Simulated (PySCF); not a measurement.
# C₃H₈FNSi: core binding energies at several levels of theory, part 3 of 4

PySCF 2.14.0. Atoms count from 0.

### Step 7. X-ray photoelectron lines: HF, X2C

Job settings and geometry (Å):

```
{"job": {"kind": "xps", "xc": "HF"}, "charge": 0, "multiplicity": 1}
F     -1.438529     0.396017     1.349850
C     -1.241354     0.259529    -0.014472
C     -0.650766    -1.120891    -0.282573
N      0.766570    -1.047667     0.001306
Si     1.404489     0.561711     0.082808
C     -0.243790     1.327235    -0.447026
H     -2.227146     0.369367    -0.498334
H     -1.173978    -1.844308     0.366681
H     -0.868739    -1.407488    -1.332126
H      1.262349    -1.920938     0.108548
H      2.525346     0.834437    -0.873216
H      1.884030     0.987312     1.436085
H     -0.259727     1.442432    -1.542993
H     -0.501631     2.296003     0.003436
```

Method: delta-SCF UKS HF, pcX-2 on the ionised atom, pcseg-1 elsewhere, spin-free X2C.

Standard output:

```text
ground state, core basis on atom 0 (F), 159 functions
  cycle   1  E = -561.67420767  |g| = 6.28e-01
  cycle   2  E = -561.75714613  |g| = 3.63e-01
  cycle   3  E = -561.77861357  |g| = 6.89e-02
  cycle   4  E = -561.78009863  |g| = 1.36e-02
  cycle   5  E = -561.78015678  |g| = 3.76e-03
  cycle   6  E = -561.78016188  |g| = 1.05e-03
  cycle   7  E = -561.78016245  |g| = 3.07e-04
  E(ground) = -561.78016245 Eh
hole in F 1s of atom 0
  cycle   1  E = -535.48532468  |g| = 2.56e+00
  cycle   2  E = -536.15476113  |g| = 1.17e+00
  cycle   3  E = -536.38101087  |g| = 8.35e-02
  cycle   4  E = -536.38286776  |g| = 1.88e-02
  cycle   5  E = -536.38308814  |g| = 9.10e-03
  cycle   6  E = -536.38314617  |g| = 2.70e-03
  cycle   7  E = -536.38315264  |g| = 7.41e-04
  cycle   8  E = -536.38315322  |g| = 2.55e-04
  E(ion) = -536.38315322 Eh   <S^2> = 0.7615   hole on atom = 1.000   binding energy = 691.088 eV
ground state, core basis on atom 1 (C), 159 functions
  cycle   1  E = -561.73342263  |g| = 5.91e-02
  cycle   2  E = -561.73377998  |g| = 3.50e-02
  cycle   3  E = -561.73396597  |g| = 3.27e-03
  cycle   4  E = -561.73396897  |g| = 5.79e-04
  cycle   5  E = -561.73396914  |g| = 2.03e-04
  E(ground) = -561.73396914 Eh
hole in C 1s of atom 1
  cycle   1  E = -550.41357444  |g| = 1.49e+00
  cycle   2  E = -550.72377608  |g| = 8.60e-01
  cycle   3  E = -550.95662129  |g| = 1.57e-01
  cycle   4  E = -550.96558797  |g| = 4.72e-02
  cycle   5  E = -550.96667263  |g| = 1.93e-02
  cycle   6  E = -550.96727803  |g| = 1.23e-02
  cycle   7  E = -550.96772460  |g| = 5.68e-03
  cycle   8  E = -550.96782462  |g| = 2.63e-03
  cycle   9  E = -550.96784090  |g| = 1.54e-03
  cycle  10  E = -550.96784692  |g| = 7.19e-04
  cycle  11  E = -550.96784825  |g| = 2.30e-04
  E(ion) = -550.96784825 Eh   <S^2> = 0.8007   hole on atom = 1.000   binding energy = 292.961 eV
ground state, core basis on atom 2 (C), 159 functions
  cycle   1  E = -561.72864869  |g| = 2.91e-02
  cycle   2  E = -561.72875842  |g| = 6.03e-03
  cycle   3  E = -561.72876708  |g| = 2.40e-03
  cycle   4  E = -561.72876864  |g| = 4.72e-04
  E(ground) = -561.72876864 Eh
hole in C 1s of atom 2
  cycle   1  E = -550.45979753  |g| = 1.50e+00
  cycle   2  E = -550.79790187  |g| = 7.99e-01
  cycle   3  E = -551.00607941  |g| = 1.19e-01
  cycle   4  E = -551.01191836  |g| = 2.83e-02
  cycle   5  E = -551.01253316  |g| = 1.73e-02
  cycle   6  E = -551.01298317  |g| = 1.02e-02
  cycle   7  E = -551.01325985  |g| = 3.35e-03
  cycle   8  E = -551.01328524  |g| = 1.16e-03
  cycle   9  E = -551.01328693  |g| = 3.74e-04
  E(ion) = -551.01328693 Eh   <S^2> = 0.7900   hole on atom = 1.000   binding energy = 291.583 eV
ground state, core basis on atom 3 (N), 159 functions
  cycle   1  E = -561.74106024  |g| = 3.33e-02
  cycle   2  E = -561.74117827  |g| = 6.73e-03
  cycle   3  E = -561.74118692  |g| = 3.35e-03
  cycle   4  E = -561.74118925  |g| = 4.56e-04
  E(ground) = -561.74118925 Eh
hole in N 1s of atom 3
  cycle   1  E = -546.19929136  |g| = 1.85e+00
  cycle   2  E = -546.60965861  |g| = 1.03e+00
  cycle   3  E = -546.89524592  |g| = 1.12e-01
  cycle   4  E = -546.89961319  |g| = 2.08e-02
  cycle   5  E = -546.90009319  |g| = 1.11e-02
  cycle   6  E = -546.90028245  |g| = 4.48e-03
  cycle   7  E = -546.90031234  |g| = 1.47e-03
  cycle   8  E = -546.90031518  |g| = 5.19e-04
  cycle   9  E = -546.90031544  |g| = 2.39e-04
  E(ion) = -546.90031544 Eh   <S^2> = 0.7756   hole on atom = 1.000   binding energy = 403.841 eV
ground state, core basis on atom 4 (Si), 170 functions
  cycle   1  E = -561.79866388  |g| = 7.53e-02
  cycle   2  E = -561.79893436  |g| = 1.25e-02
  cycle   3  E = -561.79895777  |g| = 6.25e-03
  cycle   4  E = -561.79896628  |g| = 8.68e-04
  cycle   5  E = -561.79896663  |g| = 2.58e-04
  E(ground) = -561.79896663 Eh
hole in Si 1s of atom 4
  cycle   1  E = -492.85769735  |g| = 4.32e+00
  cycle   2  E = -493.79533294  |g| = 1.01e+00
  cycle   3  E = -493.90025781  |g| = 9.80e-02
  cycle   4  E = -493.90336430  |g| = 2.59e-02
  cycle   5  E = -493.90369404  |g| = 7.45e-03
  cycle   6  E = -493.90373851  |g| = 3.27e-03
  cycle   7  E = -493.90375444  |g| = 1.58e-03
  cycle   8  E = -493.90376113  |g| = 6.53e-04
  cycle   9  E = -493.90376234  |g| = 2.77e-04
  E(ion) = -493.90376234 Eh   <S^2> = 0.7544   hole on atom = 1.000   binding energy = 1847.523 eV
hole in Si 2p of atom 4
  cycle   1  E = -557.57167154  |g| = 1.21e+00
  cycle   2  E = -557.85305397  |g| = 4.10e-01
  cycle   3  E = -557.88794245  |g| = 3.67e-02
  cycle   4  E = -557.88864836  |g| = 1.43e-02
  cycle   5  E = -557.88881840  |g| = 6.69e-03
  cycle   6  E = -557.88887709  |g| = 3.66e-03
  cycle   7  E = -557.88890564  |g| = 1.58e-03
  cycle   8  E = -557.88891257  |g| = 4.79e-04
  E(ion) = -557.88891257 Eh   <S^2> = 0.7596   hole on atom = 1.002   binding energy = 106.398 eV
  2p3/2 = 106.210 eV   2p1/2 = 106.805 eV
ground state, core basis on atom 5 (C), 159 functions
  cycle   1  E = -561.72875046  |g| = 3.01e-02
  cycle   2  E = -561.72889293  |g| = 5.42e-03
  cycle   3  E = -561.72890183  |g| = 2.45e-03
  cycle   4  E = -561.72890346  |g| = 5.51e-04
  cycle   5  E = -561.72890361  |g| = 1.94e-04
  E(ground) = -561.72890361 Eh
hole in C 1s of atom 5
  cycle   1  E = -550.50641058  |g| = 1.50e+00
  cycle   2  E = -550.85767102  |g| = 7.89e-01
  cycle   3  E = -551.06359839  |g| = 1.07e-01
  cycle   4  E = -551.06835829  |g| = 2.50e-02
  cycle   5  E = -551.06884803  |g| = 1.55e-02
  cycle   6  E = -551.06922095  |g| = 8.20e-03
  cycle   7  E = -551.06938720  |g| = 2.47e-03
  cycle   8  E = -551.06939968  |g| = 8.36e-04
  cycle   9  E = -551.06940068  |g| = 2.95e-04
  E(ion) = -551.06940068 Eh   <S^2> = 0.7843   hole on atom = 1.000   binding energy = 290.060 eV
```

It took 43 s on 1 thread of Arm Neoverse V1, shared host; peak memory 0.6 GiB.

Binding energies by hole, beside the orbital energy of the ground state; the difference holds orbital relaxation and, for a density functional, its self-interaction error:

```
       hole  stands for                                        environment  ΔSCF (eV; 2p as the shell's mean)  −ε (eV)   ⟨S²⟩
  F1s on F0          F0                          fluorine on an sp3 carbon                             691.09    715.5  0.762
  C1s on C1          C1                                 sp3 CH bonded to F                             292.96    308.0  0.801
  C1s on C2          C2                                sp3 CH2 bonded to N                             291.58    306.6  0.790
  N1s on N3          N3  nitrogen bonded to C, Si, H, in a 5-membered ring                             403.84    422.9  0.776
Si1s on Si4         Si4  silicon bonded to C, N, 2 H, in a 5-membered ring                            1847.52   1876.0  0.754
Si2p on Si4         Si4  silicon bonded to C, N, 2 H, in a 5-membered ring                             106.41    115.0  0.760
  C1s on C5          C5                               sp3 CH2 bonded to Si                             290.06    305.4  0.784
```

With the spin-orbit splitting: Si4 2p3/2 106.21, 2p1/2 106.81 eV. The table gives each 2p level as the mean over the whole 2p shell (two parts 2p3/2, one part 2p1/2), which differs a little from the single hole in the log.

### Step 8. Core-electron binding energies: SCAN, X2C

Same as in step 7 but for these lines:

```diff
@@ -1,2 +1,2 @@
-{"job": {"kind": "xps", "xc": "HF"}, "charge": 0, "multiplicity": 1}
+{"job": {"kind": "xps", "basis": "pcX-1"}, "charge": 0, "multiplicity": 1}
 F     -1.438529     0.396017     1.349850
```

Method: delta-SCF UKS SCAN, pcX-1 on the ionised atom, pcseg-1 elsewhere, spin-free X2C.

Standard output:

```text
ground state, core basis on atom 0 (F), 138 functions
  cycle   1  E = -563.66820298  |g| = 7.10e-01
  cycle   2  E = -563.52807580  |g| = 1.12e+00
  cycle   3  E = -563.76047049  |g| = 9.94e-02
  cycle   4  E = -563.76213032  |g| = 4.77e-02
  cycle   5  E = -563.76269473  |g| = 8.93e-03
  cycle   6  E = -563.76271124  |g| = 3.56e-03
  cycle   7  E = -563.76271509  |g| = 1.38e-03
  cycle   8  E = -563.76271596  |g| = 3.36e-04
  E(ground) = -563.80361240 Eh
hole in F 1s of atom 0
  cycle   1  E = -537.44246408  |g| = 2.57e+00
  cycle   2  E = -535.97544114  |g| = 2.54e+00
  cycle   3  E = -537.60026812  |g| = 1.18e+00
  cycle   4  E = -538.28429706  |g| = 3.21e-01
  cycle   5  E = -538.30822458  |g| = 1.66e-01
  cycle   6  E = -538.31918324  |g| = 5.69e-02
  cycle   7  E = -538.32063976  |g| = 4.68e-03
  cycle   8  E = -538.32064733  |g| = 3.21e-03
  cycle   9  E = -538.32065295  |g| = 8.10e-04
  cycle  10  E = -538.32065177  |g| = 2.75e-04
  E(ion) = -538.36701537 Eh   <S^2> = 0.7566   hole on atom = 1.000   binding energy = 692.165 eV
ground state, core basis on atom 1 (C), 138 functions
  cycle   1  E = -563.76633557  |g| = 3.73e-02
  cycle   2  E = -563.76618175  |g| = 4.40e-02
  cycle   3  E = -563.76656365  |g| = 5.42e-03
  cycle   4  E = -563.76656745  |g| = 3.32e-03
  cycle   5  E = -563.76657037  |g| = 7.47e-04
  cycle   6  E = -563.76656970  |g| = 9.38e-05
  E(ground) = -563.80443380 Eh
hole in C 1s of atom 1
  cycle   1  E = -552.44246150  |g| = 1.51e+00
  cycle   2  E = -549.44865527  |g| = 2.65e+00
  cycle   3  E = -552.63991630  |g| = 9.25e-01
  cycle   4  E = -552.91832410  |g| = 4.63e-01
  cycle   5  E = -552.99433263  |g| = 1.28e-01
  cycle   6  E = -552.99838813  |g| = 6.24e-02
  cycle   7  E = -553.00003810  |g| = 9.61e-03
  cycle   8  E = -553.00008966  |g| = 3.71e-03
  cycle   9  E = -553.00010308  |g| = 1.97e-03
  cycle  10  E = -553.00010577  |g| = 9.83e-04
  cycle  11  E = -553.00010541  |g| = 3.43e-04
  E(ion) = -553.03852987 Eh   <S^2> = 0.7725   hole on atom = 1.000   binding energy = 292.955 eV
ground state, core basis on atom 2 (C), 138 functions
  cycle   1  E = -563.76533057  |g| = 4.43e-02
  cycle   2  E = -563.76498937  |g| = 5.77e-02
  cycle   3  E = -563.76573979  |g| = 5.52e-03
  cycle   4  E = -563.76574127  |g| = 4.61e-03
  cycle   5  E = -563.76574435  |g| = 5.51e-04
  cycle   6  E = -563.76574403  |g| = 1.18e-04
  E(ground) = -563.80438525 Eh
hole in C 1s of atom 2
  cycle   1  E = -552.48873702  |g| = 1.51e+00
  cycle   2  E = -551.63049426  |g| = 1.95e+00
  cycle   3  E = -552.98852655  |g| = 3.89e-01
  cycle   4  E = -553.02892062  |g| = 2.38e-01
  cycle   5  E = -553.04624987  |g| = 6.20e-02
  cycle   6  E = -553.04753844  |g| = 1.33e-02
  cycle   7  E = -553.04762713  |g| = 5.50e-03
  cycle   8  E = -553.04764800  |g| = 1.97e-03
  cycle   9  E = -553.04765312  |g| = 8.59e-04
  cycle  10  E = -553.04765407  |g| = 7.42e-04
  cycle  11  E = -553.04765457  |g| = 9.73e-05
  E(ion) = -553.08526858 Eh   <S^2> = 0.7703   hole on atom = 1.000   binding energy = 291.682 eV
ground state, core basis on atom 3 (N), 138 functions
  cycle   1  E = -563.76619540  |g| = 5.13e-02
  cycle   2  E = -563.76556901  |g| = 7.36e-02
  cycle   3  E = -563.76668576  |g| = 7.65e-03
  cycle   4  E = -563.76669273  |g| = 5.22e-03
  cycle   5  E = -563.76669912  |g| = 3.45e-04
  E(ground) = -563.80353057 Eh
hole in N 1s of atom 3
  cycle   1  E = -548.20606887  |g| = 1.86e+00
  cycle   2  E = -547.51128442  |g| = 2.08e+00
  cycle   3  E = -548.85034772  |g| = 4.00e-01
  cycle   4  E = -548.90289194  |g| = 9.50e-02
  cycle   5  E = -548.90633568  |g| = 4.70e-02
  cycle   6  E = -548.90735075  |g| = 9.60e-03
  cycle   7  E = -548.90738452  |g| = 4.40e-03
  cycle   8  E = -548.90739202  |g| = 1.64e-03
  cycle   9  E = -548.90739311  |g| = 6.81e-04
  cycle  10  E = -548.90739263  |g| = 2.20e-04
  E(ion) = -548.94354302 Eh   <S^2> = 0.7645   hole on atom = 1.000   binding energy = 404.361 eV
ground state, core basis on atom 4 (Si), 150 functions
  cycle   1  E = -563.86302247  |g| = 1.85e-01
  cycle   2  E = -563.86246655  |g| = 7.13e-02
  cycle   3  E = -563.86206198  |g| = 7.93e-02
  cycle   4  E = -563.86347960  |g| = 7.15e-03
  cycle   5  E = -563.86348515  |g| = 1.04e-03
  cycle   6  E = -563.86348549  |g| = 1.92e-04
  E(ground) = -563.86072619 Eh
hole in Si 1s of atom 4
  cycle   1  E = -494.93852737  |g| = 4.35e+00
  cycle   2  E = -495.08429784  |g| = 2.09e+00
  cycle   3  E = -495.68168481  |g| = 7.22e-01
  cycle   4  E = -495.95174539  |g| = 2.74e-01
  cycle   5  E = -495.98286703  |g| = 1.33e-01
  cycle   6  E = -495.99111302  |g| = 2.80e-02
  cycle   7  E = -495.99138602  |g| = 1.20e-02
  cycle   8  E = -495.99144957  |g| = 3.28e-03
  cycle   9  E = -495.99145393  |g| = 6.80e-04
  cycle  10  E = -495.99145350  |g| = 2.97e-04
  E(ion) = -495.99743921 Eh   <S^2> = 0.7521   hole on atom = 1.000   binding energy = 1846.654 eV
hole in Si 2p of atom 4
  cycle   1  E = -559.59536964  |g| = 1.23e+00
  cycle   2  E = -559.47512802  |g| = 1.08e+00
  cycle   3  E = -559.87479969  |g| = 2.57e-01
  cycle   4  E = -559.90917455  |g| = 1.07e-01
  cycle   5  E = -559.91344643  |g| = 5.15e-02
  cycle   6  E = -559.91472464  |g| = 8.94e-03
  cycle   7  E = -559.91475207  |g| = 3.92e-03
  cycle   8  E = -559.91475882  |g| = 6.99e-04
  cycle   9  E = -559.91476029  |g| = 3.48e-04
  E(ion) = -559.92335742 Eh   <S^2> = 0.7516   hole on atom = 1.003   binding energy = 107.141 eV
  2p3/2 = 106.903 eV   2p1/2 = 107.525 eV
ground state, core basis on atom 5 (C), 138 functions
  cycle   1  E = -563.76499246  |g| = 4.55e-02
  cycle   2  E = -563.76481067  |g| = 5.10e-02
  cycle   3  E = -563.76549905  |g| = 7.86e-03
  cycle   4  E = -563.76551136  |g| = 3.58e-03
  cycle   5  E = -563.76551639  |g| = 1.07e-03
  cycle   6  E = -563.76551700  |g| = 2.20e-04
  E(ground) = -563.80468792 Eh
hole in C 1s of atom 5
  cycle   1  E = -552.52825246  |g| = 1.51e+00
  cycle   2  E = -551.80140025  |g| = 1.84e+00
  cycle   3  E = -553.04087449  |g| = 3.82e-01
  cycle   4  E = -553.07881656  |g| = 2.40e-01
  cycle   5  E = -553.09745834  |g| = 5.36e-02
  cycle   6  E = -553.09846242  |g| = 1.05e-02
  cycle   7  E = -553.09851265  |g| = 5.10e-03
  cycle   8  E = -553.09852663  |g| = 2.27e-03
  cycle   9  E = -553.09852986  |g| = 1.06e-03
  cycle  10  E = -553.09853115  |g| = 4.62e-04
  E(ion) = -553.13683669 Eh   <S^2> = 0.7676   hole on atom = 1.000   binding energy = 290.287 eV
```

Run time: 51 s. Hardware: 1 thread of Arm Neoverse V1, shared host; peak memory 0.53 GiB.

Binding energies by hole, beside the orbital energy of the ground state; the difference holds orbital relaxation and, for a density functional, its self-interaction error:

```
       hole  stands for                                        environment  ΔSCF (eV; 2p as the shell's mean)  −ε (eV)   ⟨S²⟩
  F1s on F0          F0                          fluorine on an sp3 carbon                             692.17    665.7  0.757
  C1s on C1          C1                                 sp3 CH bonded to F                             292.96    275.8  0.773
  C1s on C2          C2                                sp3 CH2 bonded to N                             291.68    274.5  0.770
  N1s on N3          N3  nitrogen bonded to C, Si, H, in a 5-membered ring                             404.36    385.3  0.764
Si1s on Si4         Si4  silicon bonded to C, N, 2 H, in a 5-membered ring                            1846.65   1793.4  0.752
Si2p on Si4         Si4  silicon bonded to C, N, 2 H, in a 5-membered ring                             107.11     96.2  0.752
  C1s on C5          C5                               sp3 CH2 bonded to Si                             290.29    273.4  0.768
```

With the spin-orbit splitting: Si4 2p3/2 106.90, 2p1/2 107.52 eV. The table gives each 2p level as the mean over the whole 2p shell (two parts 2p3/2, one part 2p1/2), which differs a little from the single hole in the log.

[end of part 3 of 4]
